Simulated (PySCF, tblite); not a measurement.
**C6H4N2O: geometry, infrared bands and NMR shifts**

Aim: predict the infrared bands and NMR shifts of C6H4N2O (`C=C(C#CC#N)NC=O`).

Programs: tblite 0.8.0 and PySCF 2.14.0, with density-fitted response routines of our own. Each step states its level of theory. These are calculated values for one molecule in the gas phase, unless marked as measured. Atoms are numbered from 0 throughout.

### 1 The starting structure

13 atoms, charge 0, multiplicity 1; geometry from: force field or distance geometry start.

Bonds of the start (Å): C0–C1 1.34, C1–C2 1.46, C2–C3 1.21, C3–C4 1.41, C4–N5 1.17, C1–N6 1.42, N6–C7 1.41, C7–O8 1.27, C0–H9 1.10, C0–H10 1.07, N6–H11 1.05, C7–H12 1.08.

### 2 Relaxing the molecule with GFN2-xTB

Job settings and geometry (Å):

```
{"job": {"kind": "relax", "xc": "GFN2-xTB", "basis": "xTB"}, "charge": 0, "multiplicity": 1}
C      0.269000    -1.090600     1.798700
C     -0.170300    -0.339000     0.782100
C      0.796900    -0.183200    -0.295700
C      1.564100    -0.049900    -1.221200
C      2.464600     0.091600    -2.301500
N      3.189400     0.205500    -3.207600
N     -1.448600     0.267300     0.740900
C     -1.774500     1.043700    -0.393500
O     -0.907100     1.145500    -1.317500
H     -0.358400    -1.286500     2.675300
H      1.249700    -1.521400     1.763700
H     -2.166400     0.170500     1.504200
H     -2.712800     1.546800    -0.545600
```

Started as:

```sh
OMP_NUM_THREADS=1 python probes_run.py task.json out
```

One launch serves the whole session: the jobs run in the order shown.

What it wrote:

```text
step      E/eV     max force
  0    -670.41405    4.806
  1    -670.55701    4.601
  2    -670.78465    2.196
  3    -670.82562    2.868
  4    -670.92496    1.228
  5    -670.98302    2.542
  6    -671.03699    1.029
  7    -671.05506    0.460
  8    -671.07005    0.452
  9    -671.08108    0.442
 10    -671.08853    0.315
 11    -671.09751    0.302
 12    -671.10678    0.337
 13    -671.11581    0.331
 14    -671.12163    0.198
 15    -671.12474    0.156
 16    -671.12729    0.160
 17    -671.12985    0.159
 18    -671.13189    0.157
 19    -671.13349    0.108
 20    -671.13491    0.133
 21    -671.13631    0.141
 22    -671.13756    0.116
 23    -671.13854    0.095
 24    -671.13938    0.086
 25    -671.14015    0.082
 26    -671.14064    0.054
 27    -671.14084    0.034
 28    -671.14093    0.032
 29    -671.14102    0.032
 30    -671.14114    0.031
 31    -671.14127    0.040
 32    -671.14139    0.036
 33    -671.14153    0.044
 34    -671.14170    0.048
 35    -671.14190    0.040
 36    -671.14210    0.039
 37    -671.14229    0.048
 38    -671.14249    0.058
 39    -671.14273    0.051
 40    -671.14295    0.038
 41    -671.14310    0.028
 42    -671.14319    0.029
 43    -671.14329    0.033
 44    -671.14346    0.043
 45    -671.14368    0.048
 46    -671.14386    0.035
 47    -671.14395    0.018
 48    -671.14399    0.013
 49    -671.14400    0.010
 50    -671.14402    0.013
 51    -671.14403    0.006
```

Step by step: (not every step is listed)

```csv
step,energy from step 0 (eV),largest force (eV/Å)
0,0.0000,4.8063
1,-0.1430,4.6008
2,-0.3706,2.1962
3,-0.4116,2.8684
4,-0.5109,1.2279
5,-0.5690,2.5417
6,-0.6229,1.0291
7,-0.6410,0.4597
8,-0.6560,0.4524
11,-0.6835,0.3022
14,-0.7076,0.1980
17,-0.7158,0.1588
20,-0.7209,0.1328
23,-0.7245,0.0951
26,-0.7266,0.0543
29,-0.7270,0.0316
32,-0.7273,0.0357
35,-0.7278,0.0396
38,-0.7284,0.0581
41,-0.7291,0.0275
44,-0.7294,0.0429
46,-0.7298,0.0348
47,-0.7299,0.0185
48,-0.7299,0.0133
49,-0.7300,0.0105
50,-0.7300,0.0131
51,-0.7300,0.0065
```

Distances of close pairs at the start and the end, largest changes first:

```csv
bond,before (Å),after (Å),change (Å)
C7–O8,1.271,1.200,-0.072
C3–C4,1.413,1.359,-0.054
N6–C7,1.413,1.359,-0.054
C1–C2,1.457,1.412,-0.045
N6–H11,1.052,1.010,-0.042
C7–H12,1.075,1.106,+0.031
C0–H9,1.096,1.076,-0.020
C1–N6,1.415,1.399,-0.017
```

The next job starts from the end point, and lists it.

### 3 Vibrational analysis with GFN2-xTB

Job settings and geometry (Å):

```
{"job": {"kind": "ir", "xc": "GFN2-xTB", "basis": "xTB"}, "charge": 0, "multiplicity": 1}
C      0.246913    -1.063069     1.766216
C     -0.113850    -0.330365     0.705752
C      0.768066    -0.157247    -0.382714
C      1.611929    -0.083604    -1.249530
C      2.526338     0.032102    -2.248279
N      3.314375     0.117721    -3.081233
N     -1.366385     0.287916     0.632691
C     -1.804182     1.056078    -0.399327
O     -1.186421     1.313487    -1.395190
H     -0.413041    -1.203493     2.604315
H      1.210979    -1.532883     1.809938
H     -1.970524     0.136748     1.427698
H     -2.828585     1.427096    -0.208066
```

What it wrote:

```text
mode    cm-1     km/mol
  1      55.8     10.93
  2      70.6      0.24
  3     112.1      1.75
  4     176.5     19.62
  5     205.9      3.49
  6     228.5     21.24
  7     293.7      8.39
  8     327.0      0.56
  9     468.0      0.34
 10     482.5      5.89
 11     500.9     11.33
 12     587.6     10.32
 13     591.5     86.09
 14     641.4      0.18
 15     681.3      3.27
 16     789.8     23.58
 17     837.6     32.79
 18     922.8      9.74
 19     923.6      0.45
 20    1062.0      5.53
 21    1161.0     37.68
 22    1317.1     14.55
 23    1363.3    216.17
 24    1389.9     17.69
 25    1411.8     89.66
 26    1636.1     60.28
 27    1773.0    477.09
 28    2277.3      1.44
 29    2347.0    257.52
 30    2777.1    154.89
 31    3121.3      8.51
 32    3170.8     12.45
 33    3435.0      6.30
```

The strongest bands and the atoms that carry them (share of the mass-weighted mode):

```csv
cm⁻¹,km/mol,atoms
592,86.1,"H11 50 %, C1 27 %, N6 14 %"
1161,37.7,"H11 49 %, N6 16 %, C7 14 %"
1363,216.2,"N6 23 %, C1 18 %, H9 14 %, C7 12 %"
1412,89.7,"H9 28 %, H10 24 %, N6 18 %, H11 16 %"
1636,60.3,"C1 53 %, C0 38 %"
1773,477.1,"C7 61 %, O8 36 %"
2347,257.5,"C4 54 %, N5 29 %, C3 12 %"
2777,154.9,H12 94 %
```

### 4 NMR shieldings: PBE0/pcSseg-1

Same as in step 3 but for these lines:

```diff
@@ -1,2 +1,2 @@
-{"job": {"kind": "ir", "xc": "GFN2-xTB", "basis": "xTB"}, "charge": 0, "multiplicity": 1}
+{"job": {"kind": "nmr", "xc": "PBE0", "basis": "pcSseg-1"}, "charge": 0, "multiplicity": 1}
 C      0.246913    -1.063069     1.766216
```

With the program's defaults for keys left out, this is: GIAO PBE0/pcSseg-1 NMR shielding, non-relativistic, gas phase.

What it wrote:

```text
coarse grid: 12208 points
cycle   1  E = -414.9063030953  dE =  1.806e+00  |g| = 9.062e-01  |ddm| = 3.873e+00
cycle   2  E = -414.1630812303  dE =  7.432e-01  |g| = 2.082e+00  |ddm| = 3.170e+00
cycle   3  E = -415.0768625887  dE = -9.138e-01  |g| = 1.531e-01  |ddm| = 2.410e+00
cycle   4  E = -415.0795720107  dE = -2.709e-03  |g| = 1.082e-01  |ddm| = 1.807e-01
cycle   5  E = -415.0819733677  dE = -2.401e-03  |g| = 4.623e-02  |ddm| = 1.045e-01
cycle   6  E = -415.0825020169  dE = -5.286e-04  |g| = 1.239e-02  |ddm| = 3.990e-02
cycle   7  E = -415.0825338696  dE = -3.185e-05  |g| = 4.244e-03  |ddm| = 1.110e-02
cycle   8  E = -415.0825378911  dE = -4.021e-06  |g| = 1.552e-03  |ddm| = 5.076e-03
final grid: 121928 points
cycle   9  E = -415.1441947869  dE = -1.458e-05  |g| = 1.148e-02  |ddm| = 8.504e-02
cycle  10  E = -415.1441155757  dE =  7.921e-05  |g| = 2.321e-02  |ddm| = 2.579e-02
cycle  11  E = -415.1442201632  dE = -1.046e-04  |g| = 1.985e-03  |ddm| = 1.831e-02
cycle  12  E = -415.1442209697  dE = -8.065e-07  |g| = 7.449e-04  |ddm| = 1.959e-03
cycle  13  E = -415.1442210996  dE = -1.299e-07  |g| = 1.918e-04  |ddm| = 6.786e-04
cycle  14  E = -415.1442211085  dE = -8.910e-09  |g| = 7.143e-05  |ddm| = 2.127e-04
cycle  15  E = -415.1442211095  dE = -9.884e-10  |g| = 2.645e-05  |ddm| = 6.857e-05
converged SCF energy = -415.1442211095

GIAO shielding tensors (ppm)
atom      isotropic    diamagn.    paramagn.     s11        s22        s33       span
  0 C       70.610     252.828    -182.218    -39.878     93.209    158.500    198.378
  1 C       57.504     254.035    -196.531    -49.216     76.070    145.658    194.875
  2 C      110.434     250.491    -140.056      3.392     14.480    313.431    310.039
  3 C      104.170     246.375    -142.205     52.871     59.347    200.292    147.421
  4 C       75.260     267.060    -191.801    -32.446    -32.168    290.394    322.840
  5 N      -55.753     342.422    -398.175   -226.182   -218.217    277.140    503.322
  6 N      104.985     332.042    -227.057     -0.756    134.148    181.564    182.320
  7 C       29.686     242.250    -212.565    -71.813     67.638     93.232    165.045
  8 O     -128.595     400.889    -529.484   -469.748   -242.686    326.648    796.396
  9 H       26.375      29.847      -3.472     23.294     25.220     30.612      7.317
 10 H       26.245      29.611      -3.366     23.178     24.721     30.837      7.659
 11 H       25.768      33.542      -7.774     22.211     26.748     28.345      6.134
 12 H       23.599      24.892      -1.293     19.504     23.501     27.791      8.287
```

Run time: 98 s. Hardware: 1 thread of Intel Xeon at 2.50GHz, shared host; peak memory 0.76 GiB.

Shifts follow as δ = σ(reference) − σ, with reference shieldings (ppm) from runs at the same level and on the same kind of geometry: ¹H TMS 31.72, ¹³C TMS 186.9, ¹⁵N NH3 267.7, ¹⁷O H2O 336.1. The references are single molecules in the gas phase, so shifts against H2O, NH3 or PH3 are not on the usual liquid scales.

```csv
atoms,environment,σ (ppm),δ (ppm),δ scaled to CDCl3
C7,amide carbonyl carbon,29.7,157.2,151.6
C1,alkene carbon bearing nitrogen,57.5,129.4,124.4
C0,β carbon of an enol-ether or enamine type C=C,70.6,116.3,111.6
C4,nitrile carbon,75.3,111.7,107.1
C3,alkyne carbon,104.2,82.8,78.9
C2,alkyne carbon,110.4,76.5,72.7
H12,hydrogen on an amide carbonyl carbon,23.60,8.12,7.76
H11,hydrogen on an amide-type nitrogen,25.77,5.95,–
H10,hydrogen on a β carbon of an enol-ether or enamine type C=C,26.25,5.47,5.26
H9,hydrogen on a β carbon of an enol-ether or enamine type C=C,26.38,5.34,5.14
N5,nitrile nitrogen,-55.8,323.5,–
N6,amide-type nitrogen,105.0,162.7,–
O8,amide-type carbonyl oxygen,-128.6,464.7,–
```

The scaled column applies a straight-line fit of computed shieldings to shifts measured in CDCl3 (root-mean-square error 0.16 ppm for H, 1.9 ppm for C).

Charges from the same density, by scheme (e):

```csv
atoms,Mulliken,IAO,Hirshfeld,ESP fit
C0,-0.08,-0.33,-0.10,-0.60
C1,-0.02,0.10,0.06,0.14
C2,0.27,0.04,0.01,0.32
C3,0.05,-0.05,-0.02,-0.48
C4,-0.09,0.15,0.09,0.63
N5,-0.22,-0.21,-0.19,-0.48
N6,-0.49,-0.31,-0.08,-0.34
C7,0.42,0.31,0.14,0.39
O8,-0.39,-0.44,-0.25,-0.43
```

Mayer bond orders: C0–C1 1.84, C1–C2 1.04, C2–C3 1.98, C3–C4 1.16, C4–N5 2.87, C1–N6 1.00, N6–C7 1.12, C7–O8 1.96.

Orbitals, density, ELF and potential are computed afterwards from the orbital file.

Frontier orbitals at PBE0/pcSseg-1, with the share of their density that lies nearest to each atom:

```csv
orbital,energy (eV),lies on
HOMO,-7.36,"C0 30 %; N6 13 %; C1, C3 about 12 % each"
LUMO,-2.25,"C0 21 %; C2, C3 about 15 % each; N5 13 %"
```

ELF in a plane through or near 13 of the atoms.

Ten even steps from ' ' (0.00) to '@' (1.00):
```
                                                        
                                                        
                            ..                          
                        ::%%@@++                        
                        %%@@@@@@::##%%--                
                        ++@@@@%%##@@@@@@                
                  ..::    --**++==@@@@@@                
        ::::::::..++****--..**%%++++==                  
      ==++==++++==**##%%++##::--==                      
    --%%%%##%%--%%::==**##%%--::##++@@@@--              
    ++@@####%%--**++--%%++**--##==##@@@@**              
    ==%%@@##%%##**++****::    ==**++++++                
    ..**##**++++--..::  ..==--==**--                    
      ..::::....      ..%%%%**++--@@@@++                
                      ::%%##++##**@@@@@@::              
                      ..++%%%%--..@@@@@@                
                        ::==++..  ::++..                
                                                        
                                                        
                                                        
```
The map spans 14.2 Å across and 10.5 Å up, centred on the molecule. Atoms in the plane (x, y in Å): C0 (0.9, 1.9), C1 (0.5, 0.6), C2 (-0.8, 0.2), C3 (-2.0, 0.1), C4 (-3.4, -0.1), N5 (-4.5, -0.3), N6 (1.5, -0.5), C7 (1.1, -1.8), O8 (0.0, -2.3), H9 (2.0, 2.1), H10 (0.2, 2.7), H11 (2.4, -0.2), H12 (2.1, -2.4).

log10 of the density (e/Å³) in the same plane.

Values, 10 rows by 14 columns:
```
-4.0 -4.0 -4.0 -4.0 -4.0 -4.0 -4.0 -4.0 -4.0 -4.0 -4.0 -4.0 -4.0 -4.0
-4.0 -4.0 -4.0 -4.0 -4.0 -4.0 -3.0 -2.3 -2.7 -3.3 -4.0 -4.0 -4.0 -4.0
-4.0 -4.0 -4.0 -4.0 -4.0 -3.4 -1.5 -0.3 -1.0 -1.4 -3.1 -4.0 -4.0 -4.0
-4.0 -4.0 -2.8 -2.4 -2.2 -1.7 -1.4  0.0  0.4 -0.4 -2.6 -4.0 -4.0 -4.0
-4.0 -2.4 -1.1 -0.8 -0.6 -0.2 -0.1  0.3 -0.2 -1.3 -2.6 -4.0 -4.0 -4.0
-3.9 -1.6  0.5  0.5  0.3  0.3  0.0 -0.3  1.0  0.3 -1.8 -4.0 -4.0 -4.0
-4.0 -2.1 -0.7 -0.7 -1.1 -1.3 -0.9 -0.3  0.3 -0.8 -2.4 -4.0 -4.0 -4.0
-4.0 -4.0 -2.8 -2.7 -3.0 -2.6 -0.2  0.8 -0.1 -0.1 -2.2 -4.0 -4.0 -4.0
-4.0 -4.0 -4.0 -4.0 -4.0 -4.0 -1.8 -1.3 -2.0 -2.0 -3.1 -4.0 -4.0 -4.0
-4.0 -4.0 -4.0 -4.0 -4.0 -4.0 -4.0 -3.8 -4.0 -3.8 -4.0 -4.0 -4.0 -4.0
```
The map spans 14.2 Å across and 10.5 Å up, centred on the molecule. Atoms in the plane (x, y in Å): C0 (0.9, 1.9), C1 (0.5, 0.6), C2 (-0.8, 0.2), C3 (-2.0, 0.1), C4 (-3.4, -0.1), N5 (-4.5, -0.3), N6 (1.5, -0.5), C7 (1.1, -1.8), O8 (0.0, -2.3), H9 (2.0, 2.1), H10 (0.2, 2.7), H11 (2.4, -0.2), H12 (2.1, -2.4).

On the surface of density 0.002 e/bohr³ the electrostatic potential runs from -1.69 V near N5 to 2.76 V near H11.

### 5 What came out

```
                                 quantity                                       value
strongest single infrared mode (GFN2-xTB)                       1773 cm⁻¹, 477 km/mol
             zero-point energy (GFN2-xTB)                               53.1 kcal/mol
   ¹³C shifts against TMS (PBE0/pcSseg-1)  157.2, 129.4, 116.3, 111.7, 82.8, 76.5 ppm
    ¹H shifts against TMS (PBE0/pcSseg-1)                  8.12, 5.95, 5.47, 5.34 ppm
   ¹⁵N shifts against NH3 (PBE0/pcSseg-1)                            323.5, 162.7 ppm
   ¹⁷O shifts against H2O (PBE0/pcSseg-1)                                   464.7 ppm
    surface potential, least and greatest                          -1.69 V and 2.76 V
```

The optimisation took 51 steps and gained 0.730 eV; among the bonded pairs, C7–O8 changed most, from 1.271 to 1.200 Å. All 33 modes are real, so the xTB geometry is a minimum. The strongest single mode, at 1773 cm⁻¹, moves mainly C7 and O8. GFN2-xTB is a fitted tight-binding method: band positions and strengths are rough. Its intensities can rank the bands wrongly. The most deshielded carbon is C7 (amide carbonyl carbon), at 157.2 ppm: it is a carbonyl in resonance with an O or N lone pair, the region of acids, esters and amides. At PBE0/pcSseg-1: Shielding is most anisotropic at O8 (span 796 ppm, paramagnetic term -529 ppm). At PBE0/pcSseg-1, counted by nearest atom on the grid, the HOMO lies on C0 30 %; N6 13 %, the LUMO on C0 21 %; C2, C3 about 15 % each.
